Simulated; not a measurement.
# Ca3SiN2: a trial structure relaxed

The task: take a trial cell of Ca3SiN2 to zero force and stress.

Computed with an electronic-structure code (DFT PBE, scalar-relativistic, plane waves, PAW, unless a step's input says otherwise).

### 1 The structure to begin with

It takes space group P4mm (No. 99, tetragonal). The conventional cell has a = 3.958 Å, b = 3.958 Å, c = 8.028 Å, α = 90.00°, β = 90.00°, γ = 90.00°. Ca (site symmetry 2mm) is surrounded by 1 N at 2.16 Å and 2 Si at 2.17 Å. Ca (site symmetry 4mm) has 4 N at 2.52 Å and 1 Si at 2.83 Å in its first shell of neighbours. 

As a file:

```
Ca Si N
1.0
     3.95755    0.00000    0.00000
     0.00000    3.95755    0.00000
     0.00000    0.00000    8.02840
Ca Si N
3 1 2
Direct
  0.50000 0.00000 0.36403
  0.00000 0.50000 0.36403
  0.50000 0.50000 0.90088
  0.50000 0.50000 0.25298
  0.50000 0.00000 0.09536
  0.00000 0.50000 0.09536
```

The cell is invented: random cell by space group and Wyckoff sites (P4mm, No. 99). Its size is a rough estimate.

### 2 A first look at the guess

File input.yaml:

```yaml
crystal:
  lattice:
    - [3.95754601, 0.0, 0.0]
    - [0.0, 3.95754601, 0.0]
    - [0.0, 0.0, 8.02839993]
  atoms:
    - { symbol: Ca, position: [0.5, 0.0, 0.3640278] }
    - { symbol: Ca, position: [0.0, 0.5, 0.3640278] }
    - { symbol: Ca, position: [0.5, 0.5, 0.90088229] }
    - { symbol: Si, position: [0.5, 0.5, 0.25297741] }
    - { symbol: "N", position: [0.5, 0.0, 0.09535797] }
    - { symbol: "N", position: [0.0, 0.5, 0.09535797] }
basis:
  ecutwfc: 420
kpoints:
  mp_grid: { grid: [4, 4, 2] }
hamiltonian:
  xc: pbe
scf:
  occupations: { method: gaussian, width: 0.1 }
  lower_state_search: "off"
output:
  forces: true
  stress: true
  eigenvalues: true
```

Launch:

```console
dft run input.yaml --threads 1 --pin off --max-ram 2560MiB --backend cpu --events-out ev --progress --plain --runs-dir out
```

Standard output (excerpt; [...] marks lines left out):

```text
[...]
SCF converged after 9 iterations
Free energy (F): -6842.359027 eV
[...]
E sigma→0 (E₀):  -6842.348482 eV
Entropy (-TS):   -0.021089 eV (-3.515 meV/atom)
Fermi energy:    6.885965 eV
[...]
--- Forces (eV/Å), atoms counted from 1 ---
  atom   1  Ca     0.00000000    -0.00000000     5.49364862
  atom   2  Ca     0.00000000     0.00000000     5.49364862
  atom   3  Ca     0.00000000     0.00000000     0.62688341
  atom   4  Si    -0.00000000     0.00000000   -12.92913879
  atom   5  N      0.00000000     0.00000000     0.65753242
  atom   6  N      0.00000000    -0.00000000     0.65753242
[...]
--- Stress (GPa, compression-positive) ---
       30.522400      -0.000000       0.000000
       -0.000000      30.522400      -0.000000
        0.000000      -0.000000       4.948630
  P = ⅓ Tr σ = 21.9978 GPa (219.978 kbar)
--- Band table (eV; the first three rows and the last of 12) ---
  k-point 0: bands = ["-34.3344", "-33.6350", "-33.1000", "-15.6630", "-15.6630", "-15.4831", "-15.2878", "-15.2878", "-14.8506", "-14.2856", "-14.0939", "-14.0939", "-7.1192", "-5.0301", "-0.8608", "2.5582", "2.5582", "3.3576", "4.8856", "5.0702", "6.3269", "6.6929", "6.7952", "6.7952", [...]
[...]
```

Wall time 8.2 s (1 thread of AMD EPYC (Zen 3), shared host); peak memory 0.34 GiB.

The probe gives pressure 22.0 GPa, largest force 12.93 eV/Å, gap on this mesh none (metal). A guess like this is first relaxed loosely on the coarse mesh.

### 3 Spin check on a coarse mesh

Edit input.yaml of step 2 so:

```diff
@@ -10,4 +10,4 @@
     - { symbol: Si, position: [0.5, 0.5, 0.25297741] }
-    - { symbol: "N", position: [0.5, 0.0, 0.09535797] }
-    - { symbol: "N", position: [0.0, 0.5, 0.09535797] }
+    - { symbol: "N", position: [0.5, 0.0, 0.09535797], spin: 1.0 }
+    - { symbol: "N", position: [0.0, 0.5, 0.09535797], spin: 1.0 }
 basis:
@@ -25 +25,4 @@
   eigenvalues: true
+  populations: true
+magnetization:
+  spin_polarized: true
```

Launch:

```console
dft run input.yaml --threads 1 --pin off --max-ram 2560MiB --backend cpu --events-out ev --progress --plain --runs-dir out
```

Standard output (excerpt; [...] marks lines left out):

```text
[...]
SCF converged after 35 iterations
Magnetization: -0.0000 μB (22.0000 up, 22.0000 down)
Absolute magnetization: 0.0001 μB (∫|ρ↑−ρ↓|, with the PAW one-centre terms)
Spin contamination: 0.0000 ħ² per cell (⟨S²⟩ above its minimum at these occupations)
[...]
        0.000000      -0.000000       4.948858
  P = ⅓ Tr σ = 21.9978 GPa (219.978 kbar)
--- Band table (eV; the first three rows and the last of 24) ---
[...]
--- Löwdin populations: 6 sites ---
  site symbol       q [e]    m [muB]
     0     Ca      8.5237    -0.0000
     1     Ca      8.5237    -0.0000
     2     Ca      8.5608     0.0000
     3     Si      4.4528     0.0000
     4      N      5.9871     0.0000
     5      N      5.9871     0.0000
  spilling = 0.044648 (of n_electrons = 44.000000)
```

Run time: 55 s. Hardware: 1 thread of AMD EPYC (Zen 3), shared host; peak memory 0.39 GiB.

By site:

```tsv
atom	Löwdin electrons
Ca1	8.52
Ca2	8.52
Ca3	8.56
Si4	4.45
N5	5.99
N6	5.99
```

The Löwdin counts miss 1.97 of the 44 electrons, which the atomic orbitals do not span, so they are no charges.

The same cell is solved with trial moments on N. The largest site moment that stays is 0.00 μB and the cell's total 0.00 μB. The workflow keeps spin only above 0.25 μB on a site, so the next run goes without spin.

(Part 1 of 3 ends here.)
